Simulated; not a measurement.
# EuCl3: a trial structure relaxed, part 2 of 3

Aim: relax a trial structure of EuCl3 and see where it ends.

DFT PBE, scalar-relativistic, plane waves, PAW. Earlier steps stand in the parts before.

### Step 3. A loose first relaxation

Input file input.yaml:

```yaml
crystal:
  lattice:
    - [4.83875365, 0.0, 0.0]
    - [0.0, 4.83875365, 0.0]
    - [0.0, 0.0, 4.83875365]
  atoms:
    - { symbol: Eu, position: [0.0, 0.0, 0.0], spin: 7.0 }
    - { symbol: Cl, position: [0.0, 0.5, 0.5] }
    - { symbol: Cl, position: [0.5, 0.0, 0.5] }
    - { symbol: Cl, position: [0.5, 0.5, 0.0] }
basis:
  ecutwfc: 420
kpoints:
  mp_grid: { grid: [4, 4, 4] }
hamiltonian:
  xc: pbe
scf:
  occupations: { method: gaussian, width: 0.1 }
  lower_state_search: "off"
output:
  forces: true
  stress: true
  eigenvalues: true
  populations: true
magnetization:
  spin_polarized: true
relax:
  adjacent_minimum: "off"
  f_tol: 0.04
  max_steps: 70
  cell: { stress_tol: 0.4 }
```

Command:

```bash
$ dft run input.yaml --threads 1 --pin off --max-ram 2048MiB --backend cpu --events-out ev --progress --plain --runs-dir out
```

Log:

```text
Warning: RAYON_NUM_THREADS=1 ignored (pool sized by the plan → 1); use --threads N
Eu: projections on atomic orbitals take those of the free atom [Kr 4d10] 4f7 5s2 5p6 5d0 6s2, of charge +0.00 (hamiltonian.pseudopotentials.projection_atoms); the dataset's partial waves leave at most 1.0e-3 of an orbital's norm unspanned inside its sphere
Engine: dft, aarch64-unknown-linux-gnu
Pseudopotentials: kind: paw
Pseudopotential: Eu, paw, valence charge 17, recommended cutoff 420 eV (normal), Eu.paw
Pseudopotential: Cl, paw, valence charge 7, recommended cutoff 420 eV (normal), Cl.paw
Functional definition: PBE
  parameter kappa = 0.804
  parameter beta = 0.06672455060314922
  exchange = pbe_x(kappa = kappa, mu = beta*pi^2/3)
  correlation = pbe_c(beta = beta)
Crystal: 4 atoms, lattice volume = 113.292 Å³
Basis set: ecut = 420 eV, 2205 PW (Γ), exchange–correlation on 72×72×72 points (8 copies of the dense FFT grid, shifted against one another)
Bands: 27, of which v1, the nominal top of the filled ones, is band 19 counted from 1 (18 counted from 0)
Symmetry: 48 space group operations
Space group: Pm-3m (ITA 221), of the structure as read, at distance tolerance 4.8e-5 Å
Magnetic group: BNS 221.92 (UNI 1594), of the structure as read, at distance tolerance 4.8e-5 Å
k-points: 10 of 64
Non-local potential: Eu, projectors of the file, l = 0: 3, l = 1: 2, l = 2: 2, l = 3: 3
Non-local potential: Cl, projectors of the file, l = 0: 2, l = 1: 2, l = 2: 2
PAW form: soft (Blöchl's): semilocal exchange-correlation on the pseudo side does not see the compensation charge
PAW one-centre angular grid: Eu, 590 points (default); XC on 64 Gauss nodes
PAW one-centre angular grid: Cl, 110 points (default); XC on 64 Gauss nodes
Initial density: superposition of atomic densities (chi_scale 0.1, normalization cell)
Starting moments: Σ|m| = 7 μB on 1 of 4 sites
Initial wavefunctions: pseudopotential atomic-orbital guess
Functional: x = pbe(κ = 0.804, μ = 0.2195149727645171), c = pbe(β = 0.06672455060314922)
SCF iter   1: F=—  HF=-12008.828069 eV  |F-HF|=—  |Δ(HF+E_count)|=         —  Δρ=1.46e-1 (↑1.23e-1 ↓1.46e-1)  dr2=7.17e0  dr2_m=1.83e1  M=6.000 μB ∫|m|=6.288 μB  β_m=0.30  ethr=3.10e-3  ⟨swp⟩=6.4  Hψ=2049  notcnv=0
preconditioner: auto → Kerker (q_TF=auto, 2.274 Å⁻¹)  [metal: Δε(μ)=0.008 eV  Ē_g=10.213 eV  σ=0.100 eV  W_gap=0.05  n_scr=26 (ndim 8)  ℏωp=20.9 eV  f_vac=0.002  D(μ)=20.17/eV (n_scr^D=364)]
spin=Collinear: Kerker preconditioning applied to the charge; magnetization (m = ρ↑ − ρ↓) channel mixes plain (no charge-response kernel on spin).
SCF iter   2: F=—  HF=-12010.543078 eV  |F-HF|=—  |Δ(HF+E_count)|=    1.72e0  Δρ=1.70e-1 (↑1.70e-1 ↓1.02e-1)  dr2=4.47e0  dr2_m=1.90e1  M=7.090 μB ∫|m|=7.170 μB  β_m=1.00  ethr=3.10e-3  ⟨swp⟩=2.6  Hψ=1020  notcnv=0  defer=40
SCF iter   3: F=—  HF=-12006.917819 eV  |F-HF|=—  |Δ(HF+E_count)|=    3.63e0  Δρ=4.61e-2 (↑4.61e-2 ↓9.94e-3)  dr2=1.50e0  dr2_m=7.11e-1  M=6.899 μB ∫|m|=7.025 μB  β_m=1.00  ethr=3.10e-3  ⟨swp⟩=3.5  Hψ=1248  notcnv=0  defer=47
SCF iter   4: F=—  HF=-12009.439883 eV  |F-HF|=—  |Δ(HF+E_count)|=    2.52e0  Δρ=8.00e-2 (↑8.00e-2 ↓1.14e-2)  dr2=1.01e1  dr2_m=1.56e0  M=6.000 μB ∫|m|=6.085 μB  β_m=0.30  ethr=3.10e-3  ⟨swp⟩=3.8  Hψ=1602  notcnv=0  defer=25
SCF iter   5: F=—  HF=-12010.047530 eV  |F-HF|=—  |Δ(HF+E_count)|=   6.08e-1  Δρ=5.89e-2 (↑5.89e-2 ↓1.16e-2)  dr2=6.81e0  dr2_m=6.72e-1  M=6.000 μB ∫|m|=6.115 μB  β_m=0.30  ethr=3.10e-3  ⟨swp⟩=3.5  Hψ=1316  notcnv=0  defer=23
SCF iter   6: F=—  HF=-12010.058952 eV  |F-HF|=—  |Δ(HF+E_count)|=   1.14e-2  Δρ=4.15e-2 (↑4.15e-2 ↓1.39e-2)  dr2=4.47e0  dr2_m=2.25e-1  M=6.014 μB ∫|m|=6.217 μB  β_m=0.30  ethr=3.10e-3  ⟨swp⟩=2.2  Hψ=889  notcnv=0  defer=21
SCF iter   7: F=—  HF=-12010.582876 eV  |F-HF|=—  |Δ(HF+E_count)|=   5.24e-1  Δρ=5.05e-2 (↑5.05e-2 ↓1.21e-2)  dr2=2.26e0  dr2_m=9.30e-1  M=6.949 μB ∫|m|=7.131 μB  β_m=1.00  ethr=3.10e-3  ⟨swp⟩=2.9  Hψ=874  notcnv=0  defer=21
SCF iter   8: F=—  HF=-12010.949977 eV  |F-HF|=—  |Δ(HF+E_count)|=   3.67e-1  Δρ=3.92e-2 (↑3.92e-2 ↓7.44e-3)  dr2=2.56e0  dr2_m=3.34e-1  M=6.867 μB ∫|m|=7.227 μB  β_m=1.00  ethr=3.10e-3  ⟨swp⟩=2.0  Hψ=756  notcnv=0  defer=23
SCF iter   9: F=—  HF=-12010.898410 eV  |F-HF|=—  |Δ(HF+E_count)|=   5.16e-2  Δρ=3.21e-2 (↑3.21e-2 ↓4.08e-3)  dr2=1.66e0  dr2_m=2.32e-1  M=6.674 μB ∫|m|=7.405 μB  β_m=1.00  ethr=3.10e-3  ⟨swp⟩=2.1  Hψ=620  notcnv=0  defer=23
SCF iter  10: F=—  HF=-12010.731795 eV  |F-HF|=—  |Δ(HF+E_count)|=   1.67e-1  Δρ=1.18e-2 (↑1.18e-2 ↓3.26e-3)  dr2=2.54e-1  dr2_m=3.64e-2  M=6.239 μB ∫|m|=7.546 μB  β_m=1.00  ethr=3.10e-3  ⟨swp⟩=2.5  Hψ=821  notcnv=0  defer=23
SCF iter  11: F=—  HF=-12010.803157 eV  |F-HF|=—  |Δ(HF+E_count)|=   7.14e-2  Δρ=4.30e-2 (↑4.30e-2 ↓2.69e-3)  dr2=2.58e0  dr2_m=4.87e-1  M=6.000 μB ∫|m|=6.651 μB  β_m=0.30  ethr=6.70e-4  ⟨swp⟩=2.2  Hψ=650  notcnv=0  defer=27
SCF iter  12: F=—  HF=-12010.849678 eV  |F-HF|=—  |Δ(HF+E_count)|=   4.65e-2  Δρ=3.28e-2 (↑3.28e-2 ↓3.45e-3)  dr2=1.25e0  dr2_m=3.39e-1  M=6.139 μB ∫|m|=7.928 μB  β_m=1.00  ethr=6.70e-4  ⟨swp⟩=3.0  Hψ=1050  notcnv=0  defer=24
SCF iter  13: F=—  HF=-12010.785550 eV  |F-HF|=—  |Δ(HF+E_count)|=   6.41e-2  Δρ=3.63e-2 (↑3.63e-2 ↓2.11e-3)  dr2=1.70e0  dr2_m=3.66e-1  M=6.000 μB ∫|m|=6.843 μB  β_m=0.30  ethr=6.70e-4  ⟨swp⟩=2.9  Hψ=971  notcnv=0  defer=24
SCF iter  14: F=—  HF=-12010.796330 eV  |F-HF|=—  |Δ(HF+E_count)|=   1.08e-2  Δρ=2.80e-2 (↑2.80e-2 ↓2.93e-3)  dr2=9.14e-1  dr2_m=2.43e-1  M=6.008 μB ∫|m|=8.022 μB  β_m=1.00  ethr=6.70e-4  ⟨swp⟩=2.2  Hψ=763  notcnv=0  defer=24
SCF iter  15: F=—  HF=-12010.759489 eV  |F-HF|=—  |Δ(HF+E_count)|=   3.68e-2  Δρ=2.03e-2 (↑2.03e-2 ↓3.12e-3)  dr2=4.76e-1  dr2_m=1.31e-1  M=6.000 μB ∫|m|=7.193 μB  β_m=0.30  ethr=6.70e-4  ⟨swp⟩=2.3  Hψ=696  notcnv=0  defer=24
SCF iter  16: F=—  HF=-12010.758530 eV  |F-HF|=—  |Δ(HF+E_count)|=   9.59e-4  Δρ=6.10e-3 (↑6.10e-3 ↓2.22e-3)  dr2=6.83e-2  dr2_m=9.52e-3  M=6.000 μB ∫|m|=7.407 μB  β_m=1.00  ethr=6.70e-4  ⟨swp⟩=1.7  Hψ=732  notcnv=0  defer=24
SCF iter  17: F=—  HF=-12010.760485 eV  |F-HF|=—  |Δ(HF+E_count)|=   1.95e-3  Δρ=3.09e-3 (↑1.74e-3 ↓3.09e-3)  dr2=3.27e-2  dr2_m=5.91e-4  M=6.001 μB ∫|m|=7.427 μB  β_m=1.00  ethr=1.80e-4  ⟨swp⟩=1.2  Hψ=521  notcnv=0  defer=24
SCF iter  18: F=—  HF=-12010.759796 eV  |F-HF|=—  |Δ(HF+E_count)|=   6.89e-4  Δρ=3.25e-3 (↑3.25e-3 ↓2.31e-3)  dr2=1.21e-3  dr2_m=8.00e-3  M=6.002 μB ∫|m|=7.543 μB  β_m=1.00  ethr=8.60e-5  ⟨swp⟩=1.1  Hψ=528  notcnv=0  defer=24
SCF iter  19: F=—  HF=-12010.759376 eV  |F-HF|=—  |Δ(HF+E_count)|=   4.21e-4  Δρ=2.65e-3 (↑2.65e-3 ↓1.18e-4)  dr2=9.30e-3  dr2_m=1.91e-3  M=6.001 μB ∫|m|=7.589 μB  β_m=0.30  ethr=3.18e-6  ⟨swp⟩=2.8  Hψ=838  notcnv=0  defer=24
Mixer restart at iter 19: flushing history
spin-set hold released at iteration 19 (site moments' squared step at or under half its running peak, from the soft ceiling on): the magnetisation degrees of freedom join the quasi-Newton model from the next iteration; the mixer history was flushed
SCF iter  20: F=—  HF=-12010.766567 eV  |F-HF|=—  |Δ(HF+E_count)|=   7.19e-3  Δρ=1.61e-2 (↑1.61e-2 ↓1.30e-4)  dr2=3.57e-1  dr2_m=6.68e-2  M=6.000 μB ∫|m|=7.210 μB  β_m=0.11  ethr=3.18e-6  ⟨swp⟩=2.1  Hψ=981  notcnv=0  defer=24  recentre
SCF iter  21: F=—  HF=-12010.760023 eV  |F-HF|=—  |Δ(HF+E_count)|=   6.54e-3  Δρ=3.81e-3 (↑3.81e-3 ↓9.76e-5)  dr2=1.97e-2  dr2_m=3.85e-3  M=6.001 μB ∫|m|=7.613 μB  β_m=0.04  ethr=3.18e-6  ⟨swp⟩=2.1  Hψ=986  notcnv=0  defer=24
SCF iter  22: F=—  HF=-12010.760004 eV  |F-HF|=—  |Δ(HF+E_count)|=   1.89e-5  Δρ=1.32e-4 (↑1.32e-4 ↓8.78e-5)  dr2=2.72e-5  dr2_m=7.71e-6  M=6.000 μB ∫|m|=7.539 μB  β_m=0.03  ethr=3.18e-6  ⟨swp⟩=1.4  Hψ=678  notcnv=0  defer=24
SCF iter  23: F=—  HF=-12010.760432 eV  |F-HF|=—  |Δ(HF+E_count)|=   4.28e-4  Δρ=8.20e-5 (↑8.20e-5 ↓6.97e-5)  dr2=1.98e-5  dr2_m=2.72e-6  M=6.000 μB ∫|m|=7.539 μB  β_m=0.10  ethr=7.16e-8  ⟨swp⟩=2.0  Hψ=678  notcnv=0  defer=24
SCF iter  24: F=—  HF=-12010.761008 eV  |F-HF|=—  |Δ(HF+E_count)|=   5.76e-4  Δρ=8.21e-5 (↑8.06e-5 ↓8.21e-5)  dr2=1.77e-5  dr2_m=5.36e-6  M=6.000 μB ∫|m|=7.542 μB  β_m=0.47  ethr=5.20e-8  ⟨swp⟩=2.0  Hψ=882  notcnv=0  defer=24
SCF iter  25: F=—  HF=-12010.761021 eV  |F-HF|=—  |Δ(HF+E_count)|=   1.28e-5  Δρ=3.00e-4 (↑3.00e-4 ↓5.17e-5)  dr2=2.06e-4  dr2_m=1.74e-5  M=6.000 μB ∫|m|=7.548 μB  β_m=0.47  ethr=4.65e-8  ⟨swp⟩=1.6  Hψ=597  notcnv=0  defer=24
SCF iter  26: F=—  HF=-12010.761020 eV  |F-HF|=—  |Δ(HF+E_count)|=   5.77e-7  Δρ=2.59e-4 (↑2.59e-4 ↓1.23e-5)  dr2=7.98e-5  dr2_m=1.77e-5  M=6.000 μB ∫|m|=7.535 μB  β_m=0.74  ethr=4.65e-8  ⟨swp⟩=1.5  Hψ=731  notcnv=0  defer=24
SCF iter  27: F=—  HF=-12010.761021 eV  |F-HF|=—  |Δ(HF+E_count)|=   7.61e-8  Δρ=2.19e-4 (↑2.19e-4 ↓5.71e-6)  dr2=6.25e-5  dr2_m=1.25e-5  M=6.000 μB ∫|m|=7.536 μB  β_m=0.87  ethr=4.65e-8  ⟨swp⟩=1.1  Hψ=520  notcnv=0  defer=24
SCF iter  28: F=—  HF=-12010.761019 eV  |F-HF|=—  |Δ(HF+E_count)|=   1.11e-6  Δρ=9.19e-6 (↑9.19e-6 ↓1.68e-6)  dr2=2.16e-7  dr2_m=2.03e-8  M=6.000 μB ∫|m|=7.540 μB  β_m=0.93  ethr=4.65e-8  ⟨swp⟩=1.0  Hψ=516  notcnv=0  defer=24
SCF iter  29: F=—  HF=-12010.761019 eV  |F-HF|=—  |Δ(HF+E_count)|=   2.05e-8  Δρ=3.03e-5 (↑3.03e-5 ↓8.80e-7)  dr2=1.41e-6  dr2_m=2.35e-7  M=6.000 μB ∫|m|=7.541 μB  β_m=0.93  ethr=5.69e-10  ⟨swp⟩=1.0  Hψ=516  notcnv=0  defer=24
SCF iter  30: F=—  HF=-12010.761019 eV  |F-HF|=—  |Δ(HF+E_count)|=   2.04e-8  Δρ=1.02e-5 (↑1.02e-5 ↓3.13e-7)  dr2=1.45e-7  dr2_m=2.66e-8  M=6.000 μB ∫|m|=7.540 μB  β_m=0.62  ethr=5.69e-10  ⟨swp⟩=1.1  Hψ=517  notcnv=0  defer=24
SCF iter  31: F=-12010.761019 eV  HF=-12010.761019 eV  |F-HF|=6.00e-9  |Δ(HF+E_count)|=   2.57e-9  Δρ=2.11e-6 (↑2.11e-6 ↓2.10e-7)  dr2=6.61e-9  dr2_m=1.30e-9  M=6.000 μB ∫|m|=7.540 μB  ethr=2.63e-10  ⟨swp⟩=6.7  Hψ=1558  notcnv=0
SCF 1 converged in 31 iterations: F = -12010.761019 eV  dr2 = 6.61e-9
relax step   1: F+E_penalty+E_count = -12010.76101946 eV  Δ(F+E_penalty+E_count) = +0.000e0 eV  max|allowed force component| = 6.787e-30 eV/Å  Δτ_max = 0.0000 Å  P = -5.289 GPa  Ω = 113.292 Å³  (31 SCF iters, dr2 threshold 1.00e-7 eV, accepted)
[... 27 lines left out ...]
relax step   2: F+E_penalty+E_count = -12011.14279150 eV  Δ(F+E_penalty+E_count) = -3.818e-1 eV  max|allowed force component| = 2.030e-30 eV/Å  Δτ_max = 0.0000 Å  P = -2.369 GPa  Ω = 98.398 Å³  energy of the carried Pulay correction = +3.236e-3 eV  (16 SCF iters, dr2 threshold 4.00e-7 eV, accepted)
[... 22 lines left out ...]
relax step   3: F+E_penalty+E_count = -12011.17906251 eV  Δ(F+E_penalty+E_count) = -3.627e-2 eV  max|allowed force component| = 7.626e-30 eV/Å  Δτ_max = 0.0000 Å  P = +1.607 GPa  Ω = 88.941 Å³  energy of the carried Pulay correction = +5.751e-3 eV  (15 SCF iters, dr2 threshold 4.00e-7 eV, accepted)
[... 16 lines left out ...]
relax step   4: F+E_penalty+E_count = -12011.19336859 eV  Δ(F+E_penalty+E_count) = -1.431e-2 eV  max|allowed force component| = 1.183e-30 eV/Å  Δτ_max = 0.0000 Å  P = -0.180 GPa  Ω = 92.536 Å³  energy of the carried Pulay correction = +4.744e-3 eV  (9 SCF iters, dr2 threshold 4.00e-7 eV, accepted)
[... 14 lines left out ...]
relax step   5: F+E_penalty+E_count = -12011.18992013 eV  Δ(F+E_penalty+E_count) = +3.448e-3 eV  max|allowed force component| = 2.367e-30 eV/Å  Δτ_max = 0.0000 Å  P = -0.207 GPa  Ω = 92.536 Å³  stress off target by 2.07e-1 GPa  SCF on the basis re-selected at this cell (its energy is not comparable with the rows above)  (8 SCF iters)
basis re-selected at this cell: Δ(F+E_penalty+E_count) = +3.448e-3 eV, ΔP = -0.027 GPa vs the last step (what re-selecting the basis moved, of the pressure what is left beyond the Pulay correction that the steps carried, after the strain that the cell walked since its last selection, with what the two solves' SCF thresholds leave and, on support functions, any second-order correction that the steps lacked; it is no measure of the basis error at this ecutwfc). The dense FFT grid was sized anew with the basis: this SCF ran on 32×32×32 points, the steps before it on 36×36×36, so part of this shift can come from that change (see relax.cell in the input reference). This SCF's stress stands 2.07e-1 GPa from its target on what of the cell is left free (relax.cell.stress_tol is 4.00e-1 GPa) and its largest allowed force component is 2.37e-30 eV/Å (relax.f_tol is 4.00e-2 eV/Å): within both
SCF converged after 8 iterations
Magnetization: 6.0329 μB (22.0164 up, 15.9836 down)
Absolute magnetization: 7.3242 μB (∫|ρ↑−ρ↓|, with the PAW one-centre terms)
Spin contamination: 0.5777 ħ² per cell (⟨S²⟩ above its minimum at these occupations)
Per-site moments (μB) at R_I (Å): [(6.600534460696276, 1.3193057343103283), (-0.21042151771832485, 1.3193057343103283), (-0.21042151771832499, 1.3193057343103283), (-0.2104215177183259, 1.3193057343103283)]
Free energy (F): -12011.189920 eV
Harris-Foulkes:  -12011.189920 eV  (|F-HF|=2.71e-10)
Internal energy: -12011.137961 eV  (E = F + TS)
E sigma→0 (E₀):  -12011.163940 eV
Entropy (-TS):   -0.051959 eV (-12.990 meV/atom)
Fermi energy:    6.634547 eV
--- Per-component energies (eV) ---
  E_band       = -59.865671
  E_kinetic    = 834.185679
  E_local      = -2594.989742  (includes V_loc(G=0)·N_el)
  E_nonlocal   = 551.454735
  E_hartree    = 962.658718
  E_xc         = -499.939214
  E_vxc        = -570.587149  (∫ρ·V_xc dr)
  E_paw        = -8360.699096  (= ΣΔE_a)
  E_vpaw       = -205.245902  (= ΣTr[D̂ρ^β])
  E_aug_tail   = 0.000272  (compensation charges beyond the density's cutoff)
  E_ewald      = -2903.809314
  E_smearing   = -0.051959  (= −TS)
  E_closure    = -0.000000  (closes the sum)
  Σ components = -12011.189920   (vs F -12011.189920, Δ=0.00e0)
--- Forces (eV/Å), atoms counted from 1 ---
  atom   1  Eu     0.00000000     0.00000000    -0.00000000
  atom   2  Cl     0.00000000     0.00000000    -0.00000000
  atom   3  Cl    -0.00000000    -0.00000000    -0.00000000
  atom   4  Cl     0.00000000    -0.00000000     0.00000000
  max |Σ_I F_I| component: 2.10e-30 eV/Å
--- Stress (GPa, compression-positive) ---
       -0.206878      -0.000000       0.000000
       -0.000000      -0.206878       0.000000
        0.000000       0.000000      -0.206878
  P = ⅓ Tr σ = -0.2069 GPa (-2.069 kbar)
--- Band table (eV; the first three rows and the last of 20) ---
  k-point 0 ↑: bands = ["-34.4762", "-13.0411", "-13.0411", "-13.0411", "-8.0569", "-6.5105", "-6.5105", "3.2151", "3.2151", "3.2151", "4.8998", "4.8998", "4.8998", "6.3054", "6.3807", "6.3807", "6.3807", "6.6320", "6.6320", "6.6320", "6.6802", "6.6802", "6.6802", "9.3098", "9.3098", "10.0937", "10.4015"]
[... 3 lines left out ...]
--- Relaxed structure (4 steps of the walk, 4 accepted, 1 SCFs on fresh bases) ---
  F+E_penalty+E_count = -12011.18992013 eV   max|allowed force component| = 2.367e-30 eV/Å   (the final SCF, on the basis selected at the relaxed cell)
  cell:  # Å, volume = 92.5357 Å³
    - [4.523103181523058, -4.620225689503962e-33, -2.5679065925163148e-34]
    - [-5.1338070080072256e-33, 4.523103181523058, -7.061743129419865e-34]
    - [-5.1358131850326295e-34, -7.061743129419865e-34, 4.523103181523058]
  atoms:
    - { symbol: Eu, position: [-3.316849206096479e-36, 2.2975678482058053e-48, 6.63369841248784e-36] }
    - { symbol: Cl, position: [6.302013491859337e-35, 0.5, 0.5] }
    - { symbol: Cl, position: [0.5, -1.658424603122011e-35, 0.5] }
    - { symbol: Cl, position: [0.5, 0.5, 9.950547618746841e-36] }
--- Löwdin populations: 4 sites ---
  site symbol       q [e]    m [muB]
     0     Eu     16.3017     6.6782
     1     Cl      7.2010    -0.2220
     2     Cl      7.2010    -0.2220
     3     Cl      7.2010    -0.2220
  spilling = 0.002511 (of n_electrons = 38.000000)
```

Wall time 62 s (1 thread of Arm Neoverse N1, shared host); peak memory 0.39 GiB.

The steps of the relaxation:

| step | energy from step 1 (eV/cell) | largest force component (eV/Å) | pressure (GPa) | volume (Å³) |
| --- | --- | --- | --- | --- |
| 1 | 0.0000 | 0.0000 | -5.29 | 113.29 |
| 2 | -0.3818 | 0.0000 | -2.37 | 98.40 |
| 3 | -0.4180 | 0.0000 | 1.61 | 88.94 |
| 4 | -0.4324 | 0.0000 | -0.18 | 92.54 |
| 5 | -0.4289 | 0.0000 | -0.21 | 92.54 |

Step 1 is the start. Step 5 repeats the geometry before it on a plane-wave basis chosen anew for that cell, so its energy need not be comparable with the rows above.

|  | before | after | change |
| --- | --- | --- | --- |
| a (Å) | 4.839 | 4.523 | -6.5 % |
| b (Å) | 4.839 | 4.523 | -6.5 % |
| c (Å) | 4.839 | 4.523 | -6.5 % |
| volume (Å³/atom) | 28.32 | 23.13 | -18.3 % |
| shortest distance (Å) | 3.422 | 3.198 | -6.5 % |
| space group (0.01 Å) | Pm-3m | Pm-3m | same |

The run keeps the 48 symmetry operations of the start, so it could not have lowered the symmetry.

Per atom:

| atom | moment in the atom's sphere (μB) | Löwdin electrons |
| --- | --- | --- |
| Eu1 | 6.60 | 16.30 |
| Cl2 | -0.21 | 7.20 |
| Cl3 | -0.21 | 7.20 |
| Cl4 | -0.21 | 7.20 |

(Part 2 of 3 ends here.)
